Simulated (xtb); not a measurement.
# C3H8Si2 (SMILES [SiH3]C1=CC[SiH2]1): GFN2-xTB

Aim: a geometry optimisation of C3H8Si2. 

Program for the calculation: xtb 6.7.1.

1 further run of the same task is left out (set aside as unsound or not needed).

### 1 Starting point

C3H8Si2: 13 atoms, total charge 0, spin state singlet. As SMILES, `[SiH3]C1=CC[SiH2]1`. The shape comes from a force field and isn't a relaxed structure. The run starts from this shape.

Bond lengths: Si1–C2 1.812 Å, C2–C3 1.346 Å, C3–C4 1.651 Å, C2–Si5 1.861 Å, C4–Si5 1.872 Å, Si1–H6 1.498 Å, Si1–H7 1.526 Å, Si1–H8 1.456 Å, C3–H9 1.055 Å, C4–H10 1.043 Å, C4–H11 1.079 Å, Si5–H12 1.526 Å, Si5–H13 1.496 Å. Some angles: Si1–C2–C3 134.1°, Si1–C2–Si5 128.9°, C3–C2–Si5 97.0°, C2–C3–C4 99.9°, C3–C4–Si5 86.8°, C2–Si5–C4 76.2°, C2–Si1–H6 113.1°, C2–Si1–H7 110.2°, C2–Si1–H8 112.4°, C2–C3–H9 132.1°.

### 2 A geometry optimisation at GFN2-xTB

input.inp

```
$chrg 0
$spin 0
$end
```

input.sdf

```

     RDKit          3D

 13 13  0  0  0  0  0  0  0  0999 V2000
   -1.9524    0.8534    0.3093 Si  0  0  0  0  0  4  0  0  0  0  0  0
   -0.3895   -0.0141    0.0127 C   0  0  0  0  0  0  0  0  0  0  0  0
   -0.0676   -1.2820   -0.3057 C   0  0  0  0  0  0  0  0  0  0  0  0
    1.5782   -1.1573   -0.3433 C   0  0  0  0  0  0  0  0  0  0  0  0
    1.3461    0.6551    0.0655 Si  0  0  0  0  0  4  0  0  0  0  0  0
   -2.0243    1.4868    1.6646 H   0  0  0  0  0  0  0  0  0  0  0  0
   -2.1102    2.0060   -0.6785 H   0  0  0  0  0  0  0  0  0  0  0  0
   -3.1098   -0.0129    0.1354 H   0  0  0  0  0  0  0  0  0  0  0  0
   -0.6520   -2.1529   -0.4209 H   0  0  0  0  0  0  0  0  0  0  0  0
    1.9644   -1.3547   -1.2923 H   0  0  0  0  0  0  0  0  0  0  0  0
    2.0352   -1.7481    0.4352 H   0  0  0  0  0  0  0  0  0  0  0  0
    1.7947    1.0533    1.4687 H   0  0  0  0  0  0  0  0  0  0  0  0
    1.6077    1.6327   -1.0360 H   0  0  0  0  0  0  0  0  0  0  0  0
  2  1  1  0
  3  2  2  0
  4  3  1  0
  5  4  1  0
  5  2  1  0
  6  1  1  0
  7  1  1  0
  8  1  1  0
  9  3  1  0
 10  4  1  0
 11  4  1  0
 12  5  1  0
 13  5  1  0
M  END
$$$$
```

On the command line:

```sh
xtb input.sdf --input input.inp -o --json > run.log
```

What it wrote:

```text
* xtb version 6.7.1
   ID    Z sym.   atoms
    1   14 Si     1, 5
    2    6 C      2-4
    3    1 H      6-13

           -------------------------------------------------
          |                Calculation Setup                |
           -------------------------------------------------

          program call               : xtb input.sdf --input input.inp -o --json
          coordinate file            : input.sdf
          omp threads                :                     1

molecular fragmentation (1/2 indicates fragments):
1111111121112
# atoms in fragment 1/2:    11     2
 fragment masses (1/2) :       98.25        2.02
CMA distance (Bohr)    :   1.933
constraining FC (au)   :  0.0500

           -------------------------------------------------
          |                 G F N 2 - x T B                 |
           -------------------------------------------------

      * Hamiltonian:
        H0-scaling (s, p, d)           1.850000    2.230000    2.230000
        zeta-weighting                 0.500000
      * Dispersion:
        s8                             2.700000
        a1                             0.520000
        a2                             5.000000
        s9                             5.000000
      * Repulsion:
        kExp                           1.500000    1.000000
        rExp                           1.000000
      * Coulomb:
        alpha                          2.000000
        third order                    shell-resolved
        anisotropic                    true
        a3                             3.000000
        a5                             4.000000
        cn-shift                       1.200000
        cn-exp                         4.000000
        max-rad                        5.000000

          ...................................................
          :                      SETUP                      :
          :.................................................:
          :  # basis functions                  40          :
          :  # atomic orbitals                  38          :
          :  # shells                           20          :
          :  # electrons                        28          :
          :  max. iterations                   250          :
          :  Hamiltonian                  GFN2-xTB          :
          :  restarted?                      false          :
          :  GBSA solvation                  false          :
          :  PC potential                    false          :
          :  electronic temp.          300.0000000     K    :
          :  accuracy                    1.0000000          :
          :  -> integral cutoff          0.2500000E+02      :
          :  -> integral neglect         0.1000000E-07      :
          :  -> SCF convergence          0.1000000E-05 Eh   :
          :  -> wf. convergence          0.1000000E-03 e    :
          :  Broyden damping             0.4000000          :
          :  net charge                          0          :
          :  unpaired electrons                  0          :
          ...................................................

 iter      E             dE          RMSdq      gap      omega  full diag
   1    -13.9326960 -0.139327E+02  0.651E+00    3.62       0.0  T
   2    -14.0568010 -0.124105E+00  0.285E+00    3.46       1.0  T
   3    -14.0578058 -0.100485E-02  0.283E+00    3.42       1.0  T
[... 10 lines of this table left out ...]
  14    -14.0682912 -0.110107E-09  0.216E-04    3.44     128.4  T

   *** convergence criteria satisfied after 14 iterations ***

         #    Occupation            Energy/Eh            Energy/eV
      -------------------------------------------------------------
         1        2.0000           -0.7395565             -20.1244
       ...           ...                  ...                  ...
         8        2.0000           -0.4337017             -11.8016
         9        2.0000           -0.4278879             -11.6434
        10        2.0000           -0.4168002             -11.3417
[... 8 lines of this table left out ...]
        19                         -0.1549922              -4.2176
       ...                                ...                  ...
        38                          0.7608433              20.7036
      -------------------------------------------------------------
                  HL-Gap            0.1264060 Eh            3.4397 eV
             Fermi-level           -0.2992599 Eh           -8.1433 eV

 SCC (total)                   0 d,  0 h,  0 min,  0.012 sec
 SCC setup                      ...        0 min,  0.000 sec (  0.987%)
 Dispersion                     ...        0 min,  0.000 sec (  0.512%)
 classical contributions        ...        0 min,  0.000 sec (  0.107%)
 integral evaluation            ...        0 min,  0.001 sec ( 11.722%)
 iterations                     ...        0 min,  0.007 sec ( 59.740%)
 molecular gradient             ...        0 min,  0.003 sec ( 25.854%)
 printout                       ...        0 min,  0.000 sec (  0.943%)

[... 3 lines left out ...]
         :: total energy             -13.866409663558 Eh    ::
[... 32 lines left out ...]
          :   energy convergence         0.5000000E-05 Eh   :
          :   grad. convergence          0.1000000E-02 Eh/α :
[... 26 lines left out ...]
 * total energy  :   -13.8664097 Eh     change       -0.1545022E-09 Eh
[... 16 lines left out ...]
 * total energy  :   -13.8822341 Eh     change       -0.1582444E-01 Eh
[... 16 lines left out ...]
 * total energy  :   -13.8858644 Eh     change       -0.3630329E-02 Eh
[... 16 lines left out ...]
 * total energy  :   -13.8865512 Eh     change       -0.6867991E-03 Eh
[... 16 lines left out ...]
 * total energy  :   -13.8869086 Eh     change       -0.3573620E-03 Eh
[... 16 lines left out ...]
 * total energy  :   -13.8871032 Eh     change       -0.1945838E-03 Eh
[... 16 lines left out ...]
 * total energy  :   -13.8871983 Eh     change       -0.9511269E-04 Eh
[... 16 lines left out ...]
 * total energy  :   -13.8872209 Eh     change       -0.2257575E-04 Eh
[... 18 lines left out ...]
 * total energy  :   -13.8872237 Eh     change       -0.2844576E-05 Eh
[... 4 lines left out ...]
   *** GEOMETRY OPTIMIZATION CONVERGED AFTER 9 ITERATIONS ***
[... 2 lines left out ...]
 total energy gain   :        -0.0208140 Eh      -13.0610 kcal/mol
[... 15 lines left out ...]
 final structure:
[... 58 lines left out ...]
          |                Final Singlepoint                |
[... 18 lines left out ...]
          :  -> SCF convergence          0.1000000E-05 Eh   :
          :  -> wf. convergence          0.1000000E-03 e    :
[... 10 lines left out ...]
   *** convergence criteria satisfied after 3 iterations ***
[... 16 lines left out ...]
 SCC (total)                   0 d,  0 h,  0 min,  0.007 sec
 SCC setup                      ...        0 min,  0.000 sec (  1.328%)
 Dispersion                     ...        0 min,  0.000 sec (  0.611%)
 classical contributions        ...        0 min,  0.000 sec (  0.191%)
 integral evaluation            ...        0 min,  0.001 sec ( 20.690%)
 iterations                     ...        0 min,  0.002 sec ( 29.147%)
 molecular gradient             ...        0 min,  0.003 sec ( 46.340%)
 printout                       ...        0 min,  0.000 sec (  1.453%)

         :::::::::::::::::::::::::::::::::::::::::::::::::::::
         ::                     SUMMARY                     ::
         :::::::::::::::::::::::::::::::::::::::::::::::::::::
         :: total energy             -13.887223710364 Eh    ::
         :: gradient norm              0.000473968939 Eh/a0 ::
         :: HOMO-LUMO gap              3.818874219868 eV    ::
         ::.................................................::
         :: SCC energy               -14.082269259388 Eh    ::
         :: -> isotropic ES            0.025269740485 Eh    ::
         :: -> anisotropic ES          0.005716739446 Eh    ::
         :: -> anisotropic XC          0.009362371391 Eh    ::
         :: -> dispersion             -0.009259378275 Eh    ::
         :: repulsion energy           0.195045549025 Eh    ::
         :: add. restraining           0.000000000000 Eh    ::
         :: total charge              -0.000000000000 e     ::
         :::::::::::::::::::::::::::::::::::::::::::::::::::::

           -------------------------------------------------
          |                Property Printout                |
           -------------------------------------------------

    * Orbital Energies and Occupations

         #    Occupation            Energy/Eh            Energy/eV
      -------------------------------------------------------------
         1        2.0000           -0.7338955             -19.9703
         2        2.0000           -0.7010305             -19.0760
         3        2.0000           -0.5869950             -15.9729
[... 21 lines of this table left out ...]
        25                         -0.0098212              -0.2672
       ...                                ...                  ...
        38                          0.7297187              19.8567
      -------------------------------------------------------------
                  HL-Gap            0.1403410 Eh            3.8189 eV
             Fermi-level           -0.2954935 Eh           -8.0408 eV

     #   Z          covCN         q      C6AA      α(0)
     1  14          3.642     0.433    99.258    19.106
     2   6          2.796    -0.218    33.798     9.524
     3   6          3.341    -0.031    26.114     8.079
[... 9 lines of this table left out ...]
    13   1          0.919    -0.086     5.087     3.527

 Mol. C6AA /au·bohr⁶  :       2738.215120
 Mol. C8AA /au·bohr⁸  :      95993.438710
 Mol. α(0) /au        :         89.170017

Wiberg/Mayer (AO) data.
largest (>0.10) Wiberg bond orders for each atom

 ---------------------------------------------------------------------------
     #   Z sym  total        # sym  WBO       # sym  WBO       # sym  WBO
 ---------------------------------------------------------------------------
     1  14      3.696 --     2      0.938     8      0.895     7      0.893
                             6      0.893
     2   6      3.936 --     3      1.893     1      0.938     5      0.903
     3   6      3.983 --     2      1.893     4      1.052     9      0.969
     4   6      3.973 --     3      1.052    11      0.972    10      0.972
                             5      0.865
     5  14      3.588 --     2      0.903    12      0.880    13      0.880
                             4      0.865
     6   1      0.986 --     1      0.893
     7   1      0.986 --     1      0.893
     8   1      0.987 --     1      0.895
[... 4 lines of this table left out ...]
    13   1      0.993 --     5      0.880
 ---------------------------------------------------------------------------

molecular dipole:
                 x           y           z       tot (Debye)
 q only:        0.377       0.437       0.077
   full:        0.345       0.002      -0.017       0.878
molecular quadrupole (traceless):
                xx          xy          yy          xz          yz          zz
 q only:        0.883       1.445      -0.538       0.254      -0.123      -0.344
  q+dip:       -0.610       1.489       0.490       0.353       0.004       0.120
   full:       -0.486       1.073       0.546       0.247       0.080      -0.059

           -------------------------------------------------
          |                Geometry Summary                 |
           -------------------------------------------------

      molecular mass/u    :      100.2667311
   center of mass at/Å    :       -0.0436600       0.1848824       0.0445251
  moments of inertia/u·Å² :        0.7921752E+02   0.2658803E+03   0.3303469E+03
rotational constants/cm⁻¹ :        0.2128018E+00   0.6340309E-01   0.5103010E-01

 * 12 selected distances

     #   Z          #   Z                                           value/Å
     1  14          2   6                                         1.8722858
     2   6          3   6                                         1.3435072
     3   6          4   6                                         1.5021772
     4   6          5  14                                         1.9264958 (max)
     1  14          6   1                                         1.4667521
     1  14          7   1                                         1.4666845
     1  14          8   1                                         1.4656511
     3   6          9   1                                         1.0814041 (min)
     4   6         10   1                                         1.0899590
     4   6         11   1                                         1.0899430
     5  14         12   1                                         1.4623667
     5  14         13   1                                         1.4621815

 * 4 distinct bonds (by element types)

   Z      Z             #   av. dist./Å        max./Å        min./Å
   1 H    6 C           3     1.0871020     1.0899590     1.0814041
   6 C    6 C           2     1.4228422     1.5021772     1.3435072
   1 H   14 Si          5     1.4647272     1.4667521     1.4621815
   6 C   14 Si          2     1.8993908     1.9264958     1.8722858

optimized geometry written to: xtbopt.sdf

           -------------------------------------------------
          | TOTAL ENERGY              -13.887223710364 Eh   |
          | GRADIENT NORM               0.000473968939 Eh/α |
          | HOMO-LUMO GAP               3.818874219868 eV   |
           -------------------------------------------------

------------------------------------------------------------------------
------------------------------------------------------------------------
 total:
 * wall-time:     0 d,  0 h,  0 min,  0.116 sec
 *  cpu-time:     0 d,  0 h,  0 min,  0.116 sec
 * ratio c/w:     0.998 speedup
 SCF:
 * wall-time:     0 d,  0 h,  0 min,  0.012 sec
 *  cpu-time:     0 d,  0 h,  0 min,  0.012 sec
 * ratio c/w:     0.999 speedup
 ANC optimizer:
 * wall-time:     0 d,  0 h,  0 min,  0.093 sec
 *  cpu-time:     0 d,  0 h,  0 min,  0.093 sec
 * ratio c/w:     0.998 speedup
```

Standard error:

```text
normal termination of xtb
```

It took 0.13 s on 1 thread of Arm Neoverse N1, shared host.

The path in brief:

```tsv
step	energy from the first frame kept (eV)
0	0.0000
1	-0.4306
2	-0.5294
3	-0.5481
4	-0.5578
5	-0.5631
6	-0.5657
7	-0.5663
8	-0.5664
```

After the run. Bond lengths: Si1–C2 1.872 Å, C2–C3 1.344 Å, C3–C4 1.502 Å, C2–Si5 1.905 Å, C4–Si5 1.926 Å, Si1–H6 1.467 Å, Si1–H7 1.467 Å, Si1–H8 1.466 Å, C3–H9 1.081 Å, C4–H10 1.090 Å, C4–H11 1.090 Å, Si5–H12 1.462 Å, Si5–H13 1.462 Å. Some angles: Si1–C2–C3 128.5°, Si1–C2–Si5 138.7°, C3–C2–Si5 92.8°, C2–C3–C4 106.8°, C3–C4–Si5 87.2°, C2–Si5–C4 73.3°, C2–Si1–H6 109.1°, C2–Si1–H7 109.1°, C2–Si1–H8 110.3°, C2–C3–H9 128.3°.

### 3 Outcome

Level: GFN2-xTB.

| quantity | value |
| --- | --- |
| total energy at the end | -13.88722 Eh |
| dipole moment | 0.88 D |
| HOMO energy | -9.95 eV |
| LUMO energy | -6.13 eV |
| HOMO–LUMO gap | 3.82 eV |
| dispersion energy | -24.31 kJ/mol |
| mean polarisability (D4 model) | 89.2 bohr³ |

In words: At the final geometry: Bond lengths: Si1–C2 1.872 Å, C2–C3 1.344 Å, C3–C4 1.502 Å, C2–Si5 1.905 Å, C4–Si5 1.926 Å, Si1–H6 1.467 Å, Si1–H7 1.467 Å, Si1–H8 1.466 Å, C3–H9 1.081 Å, C4–H10 1.090 Å, C4–H11 1.090 Å, Si5–H12 1.462 Å, Si5–H13 1.462 Å. Some angles: Si1–C2–C3 128.5°, Si1–C2–Si5 138.7°, C3–C2–Si5 92.8°, C2–C3–C4 106.8°, C3–C4–Si5 87.2°, C2–Si5–C4 73.3°, C2–Si1–H6 109.1°, C2–Si1–H7 109.1°, C2–Si1–H8 110.3°, C2–C3–H9 128.3°. The optimisation took 9 steps and changed the energy by -0.566 eV. Mulliken charges run from -0.22 on C2 to +0.46 on Si5.
